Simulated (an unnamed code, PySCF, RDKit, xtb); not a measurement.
# C2H5CaF: a search for the lowest isomer, part 2 of 2

Task: start from the formula C2H5CaF, draw up candidate structures, narrow them down in stages, and characterise the one that lies lowest at 298.15 K.

xtb, the unnamed code and PySCF; isolated molecules. The steps go on from the part before.

### 13 Density, orbitals and dipole (PBE0/def2-TZVPD)

File input.yaml:

```yaml
crystal:
  periodic: [false, false, false]
  atoms:
    - symbol: C
      position_ang: [-3.025056, -1.487469, -0.989683]
    - symbol: C
      position_ang: [-1.938770, -0.418806, -1.218854]
    - symbol: Ca
      position_ang: [0.338743, -1.241728, -1.000911]
    - symbol: F
      position_ang: [2.120078, -0.416786, -1.134214]
    - symbol: H
      position_ang: [-4.063962, -1.111157, -1.088399]
    - symbol: H
      position_ang: [-2.963715, -1.936812, 0.020284]
    - symbol: H
      position_ang: [-2.941829, -2.328888, -1.704377]
    - symbol: H
      position_ang: [-2.081686, 0.035524, -2.220760]
    - symbol: H
      position_ang: [-2.103618, 0.423578, -0.516154]
basis:
  gaussian: {orbitals: def2-TZVPD}
hamiltonian: {xc: pbe0}
output: {forces: true, orbitals: {seedname: orbitals}}
```

Started as:

```sh
$ dft run input.yaml --threads 2 --pin off --max-ram 4350MiB --events-out events.jsonl --progress --plain --runs-dir runs
```

The log of the run (excerpt; [...] marks lines left out):

```text
Warning: RAYON_NUM_THREADS=2 ignored (pool sized by the plan → 2); use --threads N
Functional definition: PBE0
  name "PBE0"
[...]
1199 factors; their error is unknown
[...]
mean field -23303.85253034 eV, -856.4007845713 hartree, gradient 3.6e-5 eV, S^2 0.000000; 0 other end points of the search recorded, 0 dependent functions left out
[...]
reference -23303.85257461 eV, -856.4007861984 hartree; 23, 23 occupied and 172, 172 virtual orbitals, 1199 factors
[...]
Atom 4 at    -4.063962    -1.111157    -1.088399 Å, force     0.278888    -0.099174     0.026004 eV/Å
Atom 5 at    -2.963715    -1.936812     0.020284 Å, force    -0.013633     0.128134    -0.270662 eV/Å
Atom 6 at    -2.941829    -2.328888    -1.704377 Å, force    -0.019410     0.232279     0.188266 eV/Å
Atom 7 at    -2.081686     0.035524    -2.220760 Å, force     0.024678    -0.128650     0.254970 eV/Å
Atom 8 at    -2.103618     0.423578    -0.516154 Å, force     0.030726    -0.226399    -0.173417 eV/Å
Dipole moment:     0.003542    -0.932510     0.192050 e Å
```

It took 4.8 s on 2 threads of Arm Neoverse V2, shared host.

### 14 Frequencies after a tight-binding relaxation (GFN2-xTB)

File start.xyz:

```xyz
9
c127a
C     -3.025056    -1.487469    -0.989683
C     -1.938770    -0.418806    -1.218854
Ca     0.338743    -1.241728    -1.000911
F      2.120078    -0.416786    -1.134214
H     -4.063962    -1.111157    -1.088399
H     -2.963715    -1.936812     0.020284
H     -2.941829    -2.328888    -1.704377
H     -2.081686     0.035524    -2.220760
H     -2.103618     0.423578    -0.516154
```

Started as:

```sh
$ xtb start.xyz --gfn 2 --ohess tight
```

The log of the run (excerpt; [...] marks lines left out):

```text
[...]
         ::                     SUMMARY                     ::
         :::::::::::::::::::::::::::::::::::::::::::::::::::::
         :: total energy             -12.056949512199 Eh    ::
         :: gradient norm              0.000228652752 Eh/a0 ::
         :: HOMO-LUMO gap              2.441539607965 eV    ::
         ::.................................................::
         :: SCC energy               -12.162877917360 Eh    ::
         :: -> isotropic ES            0.099415403078 Eh    ::
         :: -> anisotropic ES          0.005345471428 Eh    ::
         :: -> anisotropic XC          0.004257458293 Eh    ::
         :: -> dispersion             -0.003454989361 Eh    ::
         :: repulsion energy           0.105928405161 Eh    ::
         :: add. restraining           0.000000000000 Eh    ::
         :: total charge              -0.000000000000 e     ::
         :::::::::::::::::::::::::::::::::::::::::::::::::::::
[...]
          | TOTAL ENERGY              -12.056949512200 Eh   |
          | TOTAL ENTHALPY            -11.987242345666 Eh   |
          | TOTAL FREE ENERGY         -12.023619714269 Eh   |
          | GRADIENT NORM               0.000228644943 Eh/α |
[...]
```

### 15 Electronic excitations (TD-PBE0/def2-SVPD)

An in-house driver calls PySCF's response routines at TD-PBE0/def2-SVPD; it has no typed input.

The log of the run:

```text
coarse grid: 8784 points
cycle   1  E = -855.9552648145  dE = -1.158e-01  |g| = 8.174e-01  |ddm| = 3.662e+00
cycle   2  E = -855.4456746168  dE =  5.096e-01  |g| = 1.784e+00  |ddm| = 2.257e+00
cycle   3  E = -856.1033806630  dE = -6.577e-01  |g| = 1.026e-01  |ddm| = 1.582e+00
cycle   4  E = -856.1043209736  dE = -9.403e-04  |g| = 8.626e-02  |ddm| = 2.024e-01
cycle   5  E = -856.1061468491  dE = -1.826e-03  |g| = 1.047e-02  |ddm| = 1.068e-01
cycle   6  E = -856.1061793072  dE = -3.246e-05  |g| = 4.291e-03  |ddm| = 2.747e-02
cycle   7  E = -856.1061842864  dE = -4.979e-06  |g| = 9.068e-04  |ddm| = 6.058e-03
final grid: 73960 points
cycle   8  E = -856.1236412843  dE = -3.763e-05  |g| = 6.376e-03  |ddm| = 4.821e-02
cycle   9  E = -856.1236310902  dE =  1.019e-05  |g| = 8.826e-03  |ddm| = 1.846e-02
cycle  10  E = -856.1236523797  dE = -2.129e-05  |g| = 6.976e-04  |ddm| = 1.071e-02
cycle  11  E = -856.1236524735  dE = -9.379e-08  |g| = 3.136e-04  |ddm| = 9.843e-04
cycle  12  E = -856.1236524925  dE = -1.896e-08  |g| = 8.310e-05  |ddm| = 2.774e-04
cycle  13  E = -856.1236524938  dE = -1.360e-09  |g| = 3.281e-05  |ddm| = 1.092e-04
cycle  14  E = -856.1236524941  dE = -2.881e-10  |g| = 5.429e-06  |ddm| = 5.498e-05
converged SCF energy = -856.1236524941

Static polarisability (au): isotropic 59.825, principal 47.248 52.216 80.010

Singlet excitations
state   eV       nm        f      main configurations
  1   2.5624    483.9   0.04814   H->L 0.98
  2   3.7929    326.9   0.02547   H->L+1 0.96
  3   3.9585    313.2   0.00468   H->L+2 0.92
  4   4.3450    285.3   0.05847   H->L+3 0.92
  5   4.5534    272.3   0.01779   H->L+4 0.95
  6   4.9103    252.5   0.00491   H->L+5 0.91
  7   5.1648    240.1   0.00042   H->L+7 0.95
  8   5.3120    233.4   0.01006   H->L+6 0.90

Triplet excitations (Tamm-Dancoff, eV): 2.1351 3.7048 3.8661
```

The roots found:

```csv
excited state,energy (eV),strength
1,2.562,0.0481
2,3.793,0.0255
3,3.958,0.0047
4,4.345,0.0585
5,4.553,0.0178
6,4.910,0.0049
7,5.165,0.0004
8,5.312,0.0101
```

### 16 NMR shieldings (GIAO PBE0/pcSseg-1)

An in-house driver calls PySCF's response routines at GIAO PBE0/pcSseg-1; it has no typed input.

The log of the run:

```text
coarse grid: 8784 points
cycle   1  E = -856.0605826669  dE = -9.815e-02  |g| = 8.740e-01  |ddm| = 3.078e+00
cycle   2  E = -855.5074675093  dE =  5.531e-01  |g| = 1.916e+00  |ddm| = 1.925e+00
cycle   3  E = -856.2147401010  dE = -7.073e-01  |g| = 1.357e-01  |ddm| = 1.405e+00
cycle   4  E = -856.2170112958  dE = -2.271e-03  |g| = 1.009e-01  |ddm| = 1.919e-01
cycle   5  E = -856.2193204599  dE = -2.309e-03  |g| = 1.714e-02  |ddm| = 9.251e-02
cycle   6  E = -856.2193876175  dE = -6.716e-05  |g| = 5.069e-03  |ddm| = 2.506e-02
cycle   7  E = -856.2193933355  dE = -5.718e-06  |g| = 1.827e-03  |ddm| = 5.091e-03
final grid: 73960 points
cycle   8  E = -856.2351620867  dE = -4.039e-05  |g| = 7.031e-03  |ddm| = 1.608e-02
cycle   9  E = -856.2351526827  dE =  9.404e-06  |g| = 9.123e-03  |ddm| = 1.444e-02
cycle  10  E = -856.2351746321  dE = -2.195e-05  |g| = 6.928e-04  |ddm| = 8.417e-03
cycle  11  E = -856.2351747272  dE = -9.502e-08  |g| = 3.229e-04  |ddm| = 8.821e-04
cycle  12  E = -856.2351747504  dE = -2.322e-08  |g| = 6.100e-05  |ddm| = 2.230e-04
cycle  13  E = -856.2351747510  dE = -5.966e-10  |g| = 3.917e-05  |ddm| = 6.662e-05
cycle  14  E = -856.2351747513  dE = -2.958e-10  |g| = 6.706e-06  |ddm| = 4.096e-05
converged SCF energy = -856.2351747513

GIAO shielding tensors (ppm)
atom      isotropic    diamagn.    paramagn.     s11        s22        s33       span
  0 C      165.009     241.035     -76.026    151.184    158.452    185.390     34.206
  1 C      172.682     247.773     -75.091    163.254    167.701    187.090     23.836
  2 Ca    1066.169    1418.338    -352.169    917.961    930.123   1350.422    432.461
  3 F       62.622     478.985    -416.363   -157.900   -127.696    473.463    631.364
  4 H       29.416      25.569       3.847     24.401     27.155     36.691     12.290
  5 H       30.301      28.282       2.019     26.437     29.056     35.411      8.973
  6 H       30.307      27.519       2.788     26.444     29.059     35.417      8.973
  7 H       31.444      30.728       0.716     27.999     30.735     35.597      7.597
  8 H       31.437      30.521       0.916     27.995     30.729     35.587      7.592
```

Isotropic shieldings, averaged over atoms that the bond graph makes equivalent (absolute, not shifts):

```csv
atoms,shielding (ppm)
C1,165.0
C2,172.7
Ca3,1066.2
F4,62.6
"H5, H6, H7",30.01
"H8, H9",31.44
```

### 17 The cation at the same geometry (PBE0/def2-TZVPD)

File input.yaml:

```yaml
crystal:
  periodic: [false, false, false]
  atoms:
    - {symbol: C, position_ang: [-3.025056, -1.487469, -0.989683]}
    - {symbol: C, position_ang: [-1.938770, -0.418806, -1.218854]}
    - {symbol: Ca, position_ang: [0.338743, -1.241728, -1.000911]}
    - {symbol: F, position_ang: [2.120078, -0.416786, -1.134214]}
    - {symbol: H, position_ang: [-4.063962, -1.111157, -1.088399]}
    - {symbol: H, position_ang: [-2.963715, -1.936812, 0.020284]}
    - {symbol: H, position_ang: [-2.941829, -2.328888, -1.704377]}
    - {symbol: H, position_ang: [-2.081686, 0.035524, -2.220760]}
    - {symbol: H, position_ang: [-2.103618, 0.423578, -0.516154]}
basis:
  gaussian:
    orbitals: def2-TZVPD
total_charge: 1
magnetization:
  spin_polarized: true
  initial_magnetization: 1
hamiltonian:
  xc: {name: PBE0}
```

Started as:

```sh
$ dft run input.yaml --threads 2 --pin off --max-ram 4350MiB --events-out events.jsonl --progress --plain --runs-dir runs
```

The log of the run (excerpt; [...] marks lines left out):

```text
Warning: RAYON_NUM_THREADS=2 ignored (pool sized by the plan → 2); use --threads N
[... 2 set-up lines as earlier in the session ...]
[...]
1199 factors; their error is unknown
[...]
mean field -23296.59719318 eV, -856.1341558486 hartree, gradient 4.0e-5 eV, S^2 0.753674; 0 other end points of the search recorded, 0 dependent functions left out
reference -23296.59723213 eV, -856.1341572800 hartree; 23, 22 occupied and 172, 173 virtual orbitals, 1199 factors
Total energy: -23296.59723213 eV, -856.1341572800 hartree
```

Run time: 5.7 s. Hardware: 2 threads of Arm Neoverse V2, shared host.

Difference from the parent: 7.26 eV.

### 18 The anion at the same geometry (PBE0/def2-TZVPD)

input.yaml, as its differences from that of step 17:

```diff
@@ -13,9 +13,6 @@
 basis:
-  gaussian:
-    orbitals: def2-TZVPD
-total_charge: 1
-magnetization:
-  spin_polarized: true
-  initial_magnetization: 1
-hamiltonian:
-  xc: {name: PBE0}
+  gaussian: {orbitals: def2-TZVPD}
+total_charge: -1
+hamiltonian: {xc: pbe0}
+scf: {lower_state_search: off}
+magnetization: {spin_polarized: true, initial_magnetization: 1}
```

Started as:

```sh
$ dft run input.yaml --threads 2 --pin off --max-ram 4350MiB --events-out events.jsonl --progress --plain --runs-dir runs
```

The log of the run (excerpt; [...] marks lines left out):

```text
Warning: RAYON_NUM_THREADS=2 ignored (pool sized by the plan → 2); use --threads N
[... 2 set-up lines as earlier in the session ...]
[...]
1199 factors; their error is unknown
[...]
mean field -23304.44756297 eV, -856.4226516174 hartree, gradient 5.8e-6 eV, S^2 0.750364; 0 other end points of the search recorded, 0 dependent functions left out
reference -23304.44761305 eV, -856.4226534575 hartree; 24, 23 occupied and 171, 172 virtual orbitals, 1199 factors
Total energy: -23304.44761305 eV, -856.4226534575 hartree
Checks for a lower state left out: stability, starts, cluster_reference, orbital_swaps, neighbouring_geometries, increment
```

Run time: 4.2 s. Hardware: 2 threads of Arm Neoverse V2, shared host.

Parent less the species with the added electron: 0.60 eV.

### 19 The triplet at the same geometry (PBE0/def2-TZVPD)

input.yaml, as its differences from that of step 18:

```diff
@@ -13,6 +13,8 @@
 basis:
-  gaussian: {orbitals: def2-TZVPD}
-total_charge: -1
-hamiltonian: {xc: pbe0}
-scf: {lower_state_search: off}
-magnetization: {spin_polarized: true, initial_magnetization: 1}
+  gaussian:
+    orbitals: def2-TZVPD
+magnetization:
+  spin_polarized: true
+  initial_magnetization: 2
+hamiltonian:
+  xc: pbe0
```

Started as:

```sh
$ dft run input.yaml --threads 2 --pin off --max-ram 4350MiB --events-out events.jsonl --progress --plain --runs-dir runs
```

The log of the run (excerpt; [...] marks lines left out):

```text
Warning: RAYON_NUM_THREADS=2 ignored (pool sized by the plan → 2); use --threads N
[... 2 set-up lines as earlier in the session ...]
[...]
1199 factors; their error is unknown
[...]
mean field -23301.47924809 eV, -856.3135680575 hartree, gradient 4.8e-5 eV, S^2 2.003803; 0 other end points of the search recorded, 0 dependent functions left out
reference -23301.47930442 eV, -856.3135701276 hartree; 24, 22 occupied and 171, 173 virtual orbitals, 1199 factors
Total energy: -23301.47930442 eV, -856.3135701276 hartree
```

Run time: 6.6 s. Hardware: 2 threads of Arm Neoverse V2, shared host; peak memory 0.54 GiB.

It lies 2.37 eV above the singlet.

### 20 Outcome

What follows sums up all 2 parts.

```
                                                        quantity                                                                               value
                                          lowest structure found                                                          C[CH2][Ca][F], singlet, Cs
                                                   next finalist                                    C[CH2][Ca][F], singlet, 0.3 kcal/mol higher in G
                       share at equilibrium, among the finalists                                                                              60.9 %
                                                          funnel  16 starts, 11 minima at GFN2-xTB, 7 screening runs, 1 rescued, 3 relaxed, 3 ranked
harmonic wavenumbers, lowest and highest (B3LYP-D3(BJ)/def2-SVP)                                                                    17 and 3035 cm⁻¹
                             rotational constants, same geometry                                                       0.7478, 0.05824, 0.05514 cm⁻¹
                                 dipole moment (PBE0/def2-TZVPD)                                                                              4.57 D
                                   HOMO energy (PBE0/def2-TZVPD)                                                                            -5.23 eV
                                   LUMO energy (PBE0/def2-TZVPD)                                                                            -1.69 eV
                                 HOMO–LUMO gap (PBE0/def2-TZVPD)                                                                             3.54 eV
                           lowest excitation (TD-PBE0/def2-SVPD)                                                                 2.56 eV (f = 0.048)
                    strongest of the states computed, same level                                                                 4.34 eV (f = 0.058)
             lowest triplet excitation, same level, Tamm-Dancoff                                                                             2.14 eV
                                      vertical ionisation energy                                                                             7.26 eV
                                      vertical electron affinity                                                                             0.60 eV
                                   vertical triplet less singlet                                                                            +2.37 eV
```

**Reading.** `C[CH2][Ca][F]` comes out lowest. The next finalist is drawn with the same bonds, or is the same ion pair with the metal elsewhere. At 0.3 kcal/mol the two aren't resolved. B3LYP-D3(BJ)/def2-SVP, HF/def2-TZVP and MP2/def2-TZVP already put its bonding pattern lowest among the structures in one piece. The search is not exhaustive (a finite list of starts, one conformer a finalist), so a lower isomer can't be ruled out. Patterns outside the rules of the enumeration were met only by chance. Bonds to the alkali or alkaline-earth atom are largely ionic, and its place along soft bends is ill-defined.
